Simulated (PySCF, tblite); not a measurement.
**C₅H₈BrGa: geometry, infrared bands and NMR shifts**

Aim: predict the infrared bands and NMR shifts of C₅H₈BrGa (`C=C[C@@H]1C[C@H]1[GaH][Br]`).

The runs use tblite 0.8.0 and PySCF 2.14.0, with density-fitted response routines of our own; the level of theory stands in each step. All values are computed, except where a source is named. Atoms are numbered from 0 throughout.

### Step 1. Starting geometry

15 atoms, charge 0, multiplicity 1; geometry from: force field or distance geometry start.

Bonds of the start (Å): C0–C1 1.33, C1–C2 1.50, C2–C3 1.50, C3–C4 1.52, C4–Ga5 1.87, Ga5–Br6 2.67, C4–C2 1.52, C0–H7 1.08, C0–H8 1.10, C1–H9 1.09, C2–H10 1.11, C3–H11 1.11, C3–H12 1.08, C4–H13 1.11, Ga5–H14 1.40.

### Step 2. Relaxing the molecule with GFN2-xTB

Job settings and geometry (Å):

```
{"job": {"kind": "relax", "xc": "GFN2-xTB", "basis": "xTB"}, "charge": 0, "multiplicity": 1}
C     -1.844100    -0.512800     1.423700
C     -1.297900    -0.806800     0.245000
C     -0.481200     0.277200    -0.382100
C     -0.012800    -0.000200    -1.780700
C      0.988500    -0.020700    -0.633500
Ga     2.097300     1.151200     0.320400
Br     3.902700    -0.210100     1.735000
H     -2.451900    -1.198600     2.000500
H     -1.704900     0.490700     1.862900
H     -1.411900    -1.793800    -0.211000
H     -0.654100     1.320100    -0.055200
H     -0.192700    -0.988000    -2.253400
H     -0.048800     0.841800    -2.455500
H      1.265100    -1.057300    -0.338100
H      1.842200     2.515200     0.500100
```

Command:

```bash
$ OMP_NUM_THREADS=1 python probes_run.py task.json out
```

The driver reads the jobs from task.json and runs them one after another.

Log:

```text
step      E/eV     max force
  0    -544.44139    4.122
  1    -544.92763    2.567
  2    -545.31054    1.141
  3    -545.39124    1.340
  4    -545.43085    0.702
  5    -545.46896    0.609
  6    -545.50415    0.635
  7    -545.52863    0.615
  8    -545.54833    0.435
  9    -545.56359    0.429
 10    -545.57649    0.315
 11    -545.58627    0.246
 12    -545.59188    0.154
 13    -545.59529    0.175
 14    -545.59832    0.132
 15    -545.60094    0.158
 16    -545.60327    0.156
 17    -545.60553    0.135
 18    -545.60794    0.140
 19    -545.61055    0.129
 20    -545.61333    0.137
 21    -545.61652    0.159
 22    -545.62064    0.180
 23    -545.62568    0.184
 24    -545.63120    0.204
 25    -545.63709    0.216
 26    -545.64326    0.201
 27    -545.64928    0.261
 28    -545.65446    0.224
 29    -545.65824    0.175
 30    -545.66119    0.149
 31    -545.66410    0.127
 32    -545.66733    0.170
 33    -545.67105    0.174
 34    -545.67519    0.155
 35    -545.67954    0.175
 36    -545.68399    0.184
 37    -545.68885    0.212
 38    -545.69432    0.266
 39    -545.69950    0.243
 40    -545.70300    0.237
 41    -545.70672    0.173
 42    -545.70974    0.128
 43    -545.71230    0.121
 44    -545.71426    0.089
 45    -545.71530    0.062
 46    -545.71589    0.050
 47    -545.71631    0.052
 48    -545.71676    0.052
 49    -545.71711    0.044
 50    -545.71732    0.033
 51    -545.71743    0.030
 52    -545.71754    0.029
 53    -545.71766    0.040
 54    -545.71781    0.037
 55    -545.71796    0.033
 56    -545.71812    0.035
 57    -545.71830    0.033
 58    -545.71853    0.045
 59    -545.71881    0.041
 60    -545.71913    0.046
 61    -545.71948    0.047
 62    -545.71988    0.050
 63    -545.72025    0.057
 64    -545.72054    0.049
 65    -545.72078    0.041
 66    -545.72106    0.040
 67    -545.72139    0.047
 68    -545.72170    0.040
 69    -545.72194    0.039
 70    -545.72216    0.042
 71    -545.72248    0.044
 72    -545.72292    0.060
 73    -545.72340    0.059
 74    -545.72379    0.048
 75    -545.72414    0.060
 76    -545.72459    0.063
 77    -545.72517    0.073
 78    -545.72573    0.065
 79    -545.72612    0.051
 80    -545.72637    0.055
 81    -545.72658    0.054
 82    -545.72683    0.039
 83    -545.72710    0.027
 84    -545.72720    0.021
 85    -545.72728    0.025
 86    -545.72734    0.032
 87    -545.72738    0.010
 88    -545.72740    0.013
 89    -545.72741    0.016
 90    -545.72744    0.018
 91    -545.72746    0.017
 92    -545.72747    0.014
 93    -545.72749    0.014
 94    -545.72752    0.018
 95    -545.72755    0.020
 96    -545.72759    0.018
 97    -545.72763    0.016
 98    -545.72767    0.015
 99    -545.72771    0.020
100    -545.72776    0.025
101    -545.72781    0.022
102    -545.72785    0.013
103    -545.72787    0.013
104    -545.72790    0.015
105    -545.72792    0.011
106    -545.72794    0.010
```

Step by step: (not every step is listed)

```tsv
step	energy from step 0 (eV)	largest force (eV/Å)
0	0.0000	4.1224
1	-0.4862	2.5665
2	-0.8691	1.1414
3	-0.9499	1.3398
4	-0.9895	0.7018
5	-1.0276	0.6091
6	-1.0628	0.6350
7	-1.0872	0.6151
8	-1.1069	0.4349
17	-1.1641	0.1351
26	-1.2019	0.2010
35	-1.2382	0.1749
44	-1.2729	0.0893
53	-1.2763	0.0399
62	-1.2785	0.0498
71	-1.2811	0.0435
80	-1.2850	0.0546
89	-1.2860	0.0161
98	-1.2863	0.0151
101	-1.2864	0.0222
102	-1.2865	0.0135
103	-1.2865	0.0132
104	-1.2865	0.0146
105	-1.2865	0.0109
106	-1.2866	0.0098
```

Close pairs (by a distance rule), those that changed most:

```tsv
bond	before (Å)	after (Å)	change (Å)
Ga5–Br6	2.667	2.285	-0.382
Ga5–H14	1.399	1.578	+0.179
C4–Ga5	1.874	2.010	+0.136
C3–H11	1.110	1.081	-0.029
C0–H8	1.104	1.078	-0.027
C1–C2	1.495	1.469	-0.026
C4–H13	1.113	1.091	-0.022
C3–C4	1.523	1.505	-0.017
```

The end geometry stands in the next job.

### Step 3. Infrared spectrum with GFN2-xTB

Job settings and geometry (Å):

```
{"job": {"kind": "ir", "xc": "GFN2-xTB", "basis": "xTB"}, "charge": 0, "multiplicity": 1}
C     -2.316221    -0.596361     1.276488
C     -1.389916    -0.833072     0.362518
C     -0.410485     0.160753    -0.097969
C      0.096487     0.119767    -1.504178
C      1.013989    -0.298368    -0.386299
Ga     2.447312     1.007898     0.143604
Br     4.454677     0.488496     1.104295
H     -3.012026    -1.355009     1.588586
H     -2.416641     0.368447     1.745794
H     -1.306824    -1.812109    -0.092114
H     -0.533546     1.150174     0.344041
H     -0.287483    -0.645559    -2.164035
H      0.275988     1.071747    -1.994679
H      1.188560    -1.370723    -0.286641
H      2.191715     2.551909    -0.061323
```

Log:

```text
mode    cm-1     km/mol
  1      23.0      2.95
  2      47.0      4.99
  3      64.3      0.25
  4     115.7      0.22
  5     155.9      4.89
  6     238.0      4.76
  7     292.2     17.66
  8     305.0     16.24
  9     341.8     48.66
 10     431.1     34.51
 11     502.6    240.47
 12     567.4    107.40
 13     668.3      4.92
 14     840.1      5.29
 15     871.8      2.57
 16     886.1      5.71
 17     917.4     28.13
 18     953.9      8.33
 19     996.8     15.95
 20    1010.9     11.61
 21    1024.0     31.24
 22    1056.5      6.49
 23    1092.2      3.01
 24    1166.3     17.34
 25    1191.8     21.93
 26    1226.1      4.21
 27    1277.8      5.64
 28    1356.6      3.86
 29    1420.9      6.21
 30    1451.8      2.45
 31    1561.2    404.15
 32    1702.1     24.78
 33    2935.1     24.70
 34    2948.5     23.83
 35    3007.1     19.12
 36    3054.1     26.92
 37    3075.9     26.29
 38    3104.1     21.46
 39    3136.8     42.06
```

The strongest bands and the atoms that carry them (share of the mass-weighted mode):

```tsv
cm⁻¹	km/mol	atoms
342	48.7	H14 49 %
431	34.5	C0 23 %, C1 16 %, C4 11 %, H8 11 %
503	240.5	H14 41 %, C4 18 %, Ga5 11 %
567	107.4	H14 46 %, C4 29 %
917	28.1	C2 27 %, C3 19 %, C4 17 %, H13 14 %
1024	31.2	H13 43 %
1561	404.1	H14 97 %
3137	42.1	H7 73 %, H8 16 %
```

### Step 4. Shielding tensors: PBE0/pcSseg-1

The job, as its differences from that of step 3:

```diff
@@ -1,2 +1,2 @@
-{"job": {"kind": "ir", "xc": "GFN2-xTB", "basis": "xTB"}, "charge": 0, "multiplicity": 1}
+{"job": {"kind": "nmr", "xc": "PBE0", "basis": "pcSseg-1"}, "charge": 0, "multiplicity": 1}
 C     -2.316221    -0.596361     1.276488
```

Level: GIAO PBE0/pcSseg-1 NMR shielding, non-relativistic, gas phase.

Log:

```text
coarse grid: 60424 points
cycle   1  E = -4692.9489963552  dE = -9.216e-01  |g| = 1.221e+00  |ddm| = 3.722e+00
cycle   2  E = -4692.8806043646  dE =  6.839e-02  |g| = 1.264e+00  |ddm| = 1.380e+00
cycle   3  E = -4693.0599591138  dE = -1.794e-01  |g| = 2.181e-01  |ddm| = 9.669e-01
cycle   4  E = -4693.0653940680  dE = -5.435e-03  |g| = 5.318e-02  |ddm| = 1.716e-01
cycle   5  E = -4693.0657901548  dE = -3.961e-04  |g| = 2.146e-02  |ddm| = 5.802e-02
cycle   6  E = -4693.0659066072  dE = -1.165e-04  |g| = 4.270e-03  |ddm| = 2.032e-02
cycle   7  E = -4693.0659104762  dE = -3.869e-06  |g| = 1.025e-03  |ddm| = 5.113e-03
final grid: 125384 points
cycle   8  E = -4693.0659024432  dE =  1.000e-07  |g| = 1.371e-03  |ddm| = 3.173e-03
cycle   9  E = -4693.0659019464  dE =  4.968e-07  |g| = 2.030e-03  |ddm| = 2.995e-03
cycle  10  E = -4693.0659028864  dE = -9.400e-07  |g| = 2.287e-04  |ddm| = 1.712e-03
cycle  11  E = -4693.0659028995  dE = -1.311e-08  |g| = 3.270e-05  |ddm| = 2.166e-04
cycle  12  E = -4693.0659028997  dE = -2.092e-10  |g| = 1.117e-05  |ddm| = 3.824e-05
converged SCF energy = -4693.0659028997

GIAO shielding tensors (ppm)
atom      isotropic    diamagn.    paramagn.     s11        s22        s33       span
  0 C       66.874     253.409    -186.535    -48.952     87.911    161.663    210.615
  1 C       36.665     253.030    -216.365    -83.660     54.445    139.210    222.870
  2 C      164.729     248.974     -84.245    126.212    152.183    215.792     89.580
  3 C      174.724     253.170     -78.446    146.746    173.141    204.284     57.538
  4 C      163.646     256.134     -92.489    109.366    169.513    212.058    102.691
  5 Ga    1213.594    2637.039   -1423.446   1096.691   1235.763   1308.327    211.636
  6 Br    2434.990    3125.051    -690.061   1865.161   2663.176   2776.633    911.472
  7 H       26.376      28.477      -2.100     22.865     25.306     30.959      8.094
  8 H       26.102      31.480      -5.377     22.091     25.316     30.900      8.810
  9 H       26.327      31.478      -5.151     23.452     24.352     31.176      7.724
 10 H       30.029      33.420      -3.391     23.499     29.972     36.616     13.116
 11 H       30.789      31.678      -0.890     24.991     27.220     40.155     15.164
 12 H       30.558      31.559      -1.001     24.327     28.149     39.200     14.873
 13 H       30.921      32.666      -1.745     23.713     29.647     39.403     15.691
 14 H       25.494      26.870      -1.376     18.815     21.414     36.253     17.438
```

It took 90 s on 1 thread of Arm Neoverse N1, shared host; peak memory 0.92 GiB.

Shifts follow as δ = σ(reference) − σ, with reference shieldings (ppm) from runs at the same level and on the same kind of geometry: 1H TMS 31.72, 13C TMS 186.9, 79Br HBr 2622. The references are single molecules in the gas phase.

```tsv
atoms	environment	σ (ppm)	δ (ppm)
C1	alkene CH	36.7	150.3
C0	terminal =CH2 carbon	66.9	120.1
C4	three-membered-ring carbon	163.6	23.3
C2	three-membered-ring carbon	164.7	22.2
C3	three-membered-ring carbon	174.7	12.2
H14	hydrogen on a Ga bonded to C, Br	25.49	6.22
H8	hydrogen on a terminal =CH2 carbon	26.10	5.61
H9	hydrogen on an alkene CH	26.33	5.39
H7	hydrogen on a terminal =CH2 carbon	26.38	5.34
H10	hydrogen on a three-membered-ring carbon	30.03	1.69
H12	hydrogen on a three-membered-ring carbon	30.56	1.16
H11	hydrogen on a three-membered-ring carbon	30.79	0.93
H13	hydrogen on a three-membered-ring carbon	30.92	0.80
Ga5	Ga bonded to C, Br, H	1214	–
Br6	bromine bonded to Ga	2435	187
```

The run also stored atomic charges by several schemes (e):

```tsv
atoms	Mulliken	IAO	Hirshfeld	ESP fit
C0	-0.15	-0.33	-0.11	-0.47
C1	-0.12	-0.13	-0.04	-0.21
C2	-0.25	-0.11	-0.04	0.05
C3	-0.12	-0.27	-0.09	-0.33
C4	-0.56	-0.41	-0.16	-0.17
Ga5	0.84	0.60	0.43	0.51
Br6	-0.42	-0.25	-0.20	-0.25
```

Mayer bond orders: C0–C1 1.97, C1–C2 1.03, C2–C3 0.93, C3–C4 0.93, C4–Ga5 0.77, Ga5–Br6 0.92, C4–C2 0.86.

Ring of atoms C2, C3, C4: NICS(0) -41.6, NICS(1) -8.1, NICS(1)zz -22.7 ppm (means of both faces).

In rings of three or four atoms NICS is ruled by the nearby σ bonds, so it says little on aromaticity.

Orbitals, density, ELF and potential are computed afterwards from the orbital file.

Frontier orbitals at PBE0/pcSseg-1, with the share of their density that lies nearest to each atom:

```tsv
orbital	energy (eV)	lies on
HOMO	-7.06	C0 29 %; C1 18 %; C2, C4 about 11 % each
LUMO	-1.49	Ga5 56 %; H14 15 %; Br6 11 %
```

ELF in a plane through or near 5 of the atoms.

Ten even steps from '0' (0.00) to '9' (1.00):
```
0000000000000000000000000000
0000000000000000000000000000
0000000000000000000000000000
0000122100000000000000000000
0002444200000000000000000000
0014664210000000023310000000
0025654221000000146533300000
0024543132121110255289940000
0013322256143443373489950000
0000111263276727549667510000
0000001111675736738642100000
0000000013467675455420000000
0000000001265262012210000000
0000000000145696000000000000
0000000000026999100000000000
0000000000005999100000000000
0000000000001686000000000000
0000000000000000000000000000
0000000000000000000000000000
0000000000000000000000000000
```
The map spans 13.4 Å across and 9.7 Å up, centred on the molecule. Atoms in the plane (x, y in Å): C0 (2.6, 0.9), C2 (0.3, -0.1), C3 (-0.4, -1.4), Ga5 (-2.6, 0.6), H11 (0.1, -2.3).

On the surface of density 0.002 e/bohr³ the electrostatic potential runs from -0.64 V near Br6 to 2.33 V near Ga5.

### Step 5. Outcome

```
                                 quantity                                               value
strongest single infrared mode (GFN2-xTB)                               1561 cm⁻¹, 404 km/mol
             zero-point energy (GFN2-xTB)                                       67.2 kcal/mol
   13C shifts against TMS (PBE0/pcSseg-1)                  150.3, 120.1, 23.3, 22.2, 12.2 ppm
    1H shifts against TMS (PBE0/pcSseg-1)  6.22, 5.61, 5.39, 5.34, 1.69, 1.16, 0.93, 0.80 ppm
  79Br shifts against HBr (PBE0/pcSseg-1)                                             187 ppm
         shieldings of Ga (PBE0/pcSseg-1)                                      Ga5 1213.6 ppm
    surface potential, least and greatest                                  -0.64 V and 2.33 V
```

**Reading.** Over 106 steps the energy fell by 1.287 eV; of the close pairs, Ga5–Br6 changed most, 2.667 to 2.285 Å. No mode is imaginary among the 39: a minimum at this level. The strongest single mode, at 1561 cm⁻¹, moves mainly H14. Unscaled tight-binding wavenumbers are off by several per cent, some by more. Its intensities can rank the bands wrongly. C1 (alkene CH) lies farthest downfield among carbon, at 150.3 ppm; the olefinic region. At PBE0/pcSseg-1: Shielding is most anisotropic at Br6 (span 911 ppm, paramagnetic term -690 ppm). At PBE0/pcSseg-1, counted by nearest atom on the grid, the HOMO lies on C0 29 %; C1 18 %, the LUMO on Ga5 56 %; H14 15 %. Spin-orbit coupling is left out, which matters for shieldings and couplings at and beside the heavy atoms.
